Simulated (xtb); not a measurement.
**Li2F2 ((LiF)2 ring): GFN0-xTB**

Aim: energy and gradient of Li2F2 ((LiF)2 ring). 

The results are computed with xtb 6.7.1.

3 further runs of the same task are left out: 3 set aside as unsound or not needed.

## (1) The molecule

The species is Li2F2 (4 atoms), meant as a singlet with charge 0. Geometry: a GFN2-xTB relaxation, a rough one for these elements and not checked as a minimum.

Bond lengths: Li1–F2 1.697 Å, F2–Li3 1.701 Å, Li1–F4 1.699 Å, Li3–F4 1.698 Å. Angles: Li1–F2–Li3 84.9°, F2–Li1–F4 95.2°, F2–Li3–F4 95.1°, Li1–F4–Li3 84.9°.

## (2) Energy and gradient at GFN0-xTB

Contents of .CHRG:

```
0
```

Contents of .UHF:

```
0
```

Contents of struc.xyz:

```xyz
4
(LiF)2 ring
Li     0.729080     0.639270     0.610580
F      0.170410     0.752760    -0.987960
Li    -0.729130    -0.640270    -0.610820
F     -0.170350    -0.751760     0.988200
```

Launch:

```
$ xtb struc.xyz --gfn 0 --grad | tee out.txt
```

Log:

```text
* xtb version 6.7.1
   ID    Z sym.   atoms
    1    3 Li     1, 3
    2    9 F      2, 4

           -------------------------------------------------
          |                Calculation Setup                |
           -------------------------------------------------

          program call               : xtb struc.xyz --gfn 0 --grad
          coordinate file            : struc.xyz
          omp threads                :                     1

           -------------------------------------------------
          |                 G F N 0 - x T B                 |
           -------------------------------------------------

      * Hamiltonian:
        H0-scaling (s, p, d)           2.000000    2.486800    2.270000
        zeta-weighting                 1.000000
      * Dispersion:
        s8                             2.850000
        a1                             0.800000
        a2                             4.600000
        s9                             0.000000
      * Repulsion:
        kExp                           1.500000
        rExp                           1.000000
      * Coulomb:
        alpha                          0.000000
        third order                    atomic
        anisotropic                    false
      * Polar bond correction:
        rad-shift                      0.053700
        strength                      -0.012900
        en-exp                         3.484700
        en-scale                       0.509700

          ...................................................
          :                      SETUP                      :
          :.................................................:
          :  # basis functions                  16          :
          :  # atomic orbitals                  16          :
          :  # shells                            8          :
          :  # electrons                        16          :
          :  electronic temp.          300.0000000     K    :
          :  accuracy                    1.0000000          :
          :  -> integral cutoff          0.2500000E+02      :
          :  -> integral neglect         0.1000000E-07      :
          ...................................................
  Checking positiv definite overlap ...  done.

         #    Occupation            Energy/Eh            Energy/eV
      -------------------------------------------------------------
         1        2.0000           -0.8436437             -22.9567
         2        2.0000           -0.8083968             -21.9976
         3        2.0000           -0.4417565             -12.0208
         4        2.0000           -0.4401111             -11.9760
         5        2.0000           -0.4395867             -11.9618
         6        2.0000           -0.4391385             -11.9496
         7        2.0000           -0.4391349             -11.9495
         8        2.0000           -0.4370323             -11.8923 (HOMO)
         9                         -0.2458098              -6.6888 (LUMO)
        10                         -0.2396837              -6.5221
        11                         -0.1730869              -4.7099
        12                         -0.0268154              -0.7297
        13                          0.4601436              12.5211
       ...                                ...                  ...
        16                         30.7640766             837.1331
      -------------------------------------------------------------
                  HL-Gap            0.1912225 Eh            5.2034 eV
             Fermi-level            0.0000000 Eh            0.0000 eV

 EHT (total)                   0 d,  0 h,  0 min,  0.001 sec
 EHT setup                      ...        0 min,  0.000 sec (  5.275%)
 Coordination number            ...        0 min,  0.000 sec (  3.329%)
 EEQ model density              ...        0 min,  0.000 sec (  2.399%)
 D4 Dispersion                  ...        0 min,  0.000 sec ( 10.458%)
 Integral evaluation            ...        0 min,  0.000 sec ( 22.073%)
 Cholesky factorization         ...        0 min,  0.000 sec (  2.697%)
 Zeroth order Hamiltonian       ...        0 min,  0.000 sec ( 16.247%)
 Gradient calculation           ...        0 min,  0.000 sec ( 26.872%)

         :::::::::::::::::::::::::::::::::::::::::::::::::::::
         ::                     SUMMARY                     ::
         :::::::::::::::::::::::::::::::::::::::::::::::::::::
         :: total energy              -8.793220997257 Eh    ::
         :: gradient norm              0.008443933590 Eh/a0 ::
         :: HOMO-LUMO gap              5.203428292678 eV    ::
         ::.................................................::
         :: H0 energy                 -8.577600999196 Eh    ::
         :: repulsion energy           0.014449502304 Eh    ::
         :: electrostat energy        -0.229766763363 Eh    ::
         :: -> Gsolv                   0.000000000000 Eh    ::
         ::    -> Gsasa                0.000000000000 Eh    ::
         ::    -> Gshift               0.000000000000 Eh    ::
         :: dispersion energy         -0.000302737001 Eh    ::
         :: short-range corr.          0.000000000000 Eh    ::
         :: add. restraining           0.000000000000 Eh    ::
         :: total charge               0.000000000000 e     ::
         :::::::::::::::::::::::::::::::::::::::::::::::::::::

           -------------------------------------------------
          |                Property Printout                |
           -------------------------------------------------

    * Orbital Energies and Occupations

         #    Occupation            Energy/Eh            Energy/eV
      -------------------------------------------------------------
         1        2.0000           -0.8436437             -22.9567
         2        2.0000           -0.8083968             -21.9976
         3        2.0000           -0.4417565             -12.0208
         4        2.0000           -0.4401111             -11.9760
         5        2.0000           -0.4395867             -11.9618
         6        2.0000           -0.4391385             -11.9496
         7        2.0000           -0.4391349             -11.9495
         8        2.0000           -0.4370323             -11.8923 (HOMO)
         9                         -0.2458098              -6.6888 (LUMO)
        10                         -0.2396837              -6.5221
        11                         -0.1730869              -4.7099
        12                         -0.0268154              -0.7297
        13                          0.4601436              12.5211
        14                          0.6080626              16.5462
        15                          0.6592085              17.9380
        16                         30.7640766             837.1331
      -------------------------------------------------------------
                  HL-Gap            0.1912225 Eh            5.2034 eV
             Fermi-level            0.0000000 Eh            0.0000 eV

     #   Z          covCN         q      C6AA      α(0)
     1   3 Li       2.186     0.401    34.090    17.833
     2   9 F        1.207    -0.401    13.574     4.243
     3   3 Li       2.186     0.401    34.093    17.834
     4   9 F        1.207    -0.401    13.575     4.243

 Mol. C6AA /au·bohr⁶  :        284.684046
 Mol. C8AA /au·bohr⁸  :      14619.594695
 Mol. α(0) /au        :         44.152024

Wiberg/Mayer (AO) data.
largest (>0.10) Wiberg bond orders for each atom

 ---------------------------------------------------------------------------
     #   Z sym  total        # sym  WBO       # sym  WBO       # sym  WBO
 ---------------------------------------------------------------------------
     1   3 Li   0.585 --     2 F    0.266     4 F    0.266
     2   9 F    0.538 --     1 Li   0.266     3 Li   0.266
     3   3 Li   0.584 --     4 F    0.266     2 F    0.266
     4   9 F    0.538 --     3 Li   0.266     1 Li   0.266
 ---------------------------------------------------------------------------

 dipole moment from electron density (au)
     X       Y       Z
  -0.0002  -0.0036  -0.0010  total (Debye):    0.009

           -------------------------------------------------
          | TOTAL ENERGY               -8.793220997257 Eh   |
          | GRADIENT NORM               0.008443933590 Eh/α |
          | HOMO-LUMO GAP               5.203428292678 eV   |
           -------------------------------------------------

------------------------------------------------------------------------
------------------------------------------------------------------------
 total:
 * wall-time:     0 d,  0 h,  0 min,  0.011 sec
 *  cpu-time:     0 d,  0 h,  0 min,  0.011 sec
 * ratio c/w:     0.998 speedup
 SCF:
 * wall-time:     0 d,  0 h,  0 min,  0.001 sec
 *  cpu-time:     0 d,  0 h,  0 min,  0.001 sec
 * ratio c/w:     0.998 speedup
```

Standard error:

```text
normal termination of xtb
```

Wall time 0.039 s (1 thread of Intel Xeon Platinum 8259CL at 2.50GHz (Skylake/Cascade Lake), shared host).

## (3) Outcome

At GFN0-xTB:

```
                      quantity         value
                  total energy   -8.79322 Eh
                 dipole moment        0.01 D
                   HOMO energy     -11.89 eV
                   LUMO energy      -6.69 eV
                 HOMO–LUMO gap       5.20 eV
             dispersion energy  -0.79 kJ/mol
      largest force on an atom    0.303 eV/Å
mean polarisability (D4 model)    44.2 bohr³
```

What this shows: The largest force is 0.30 eV/Å: the shape isn't a stationary point for this species at this level.
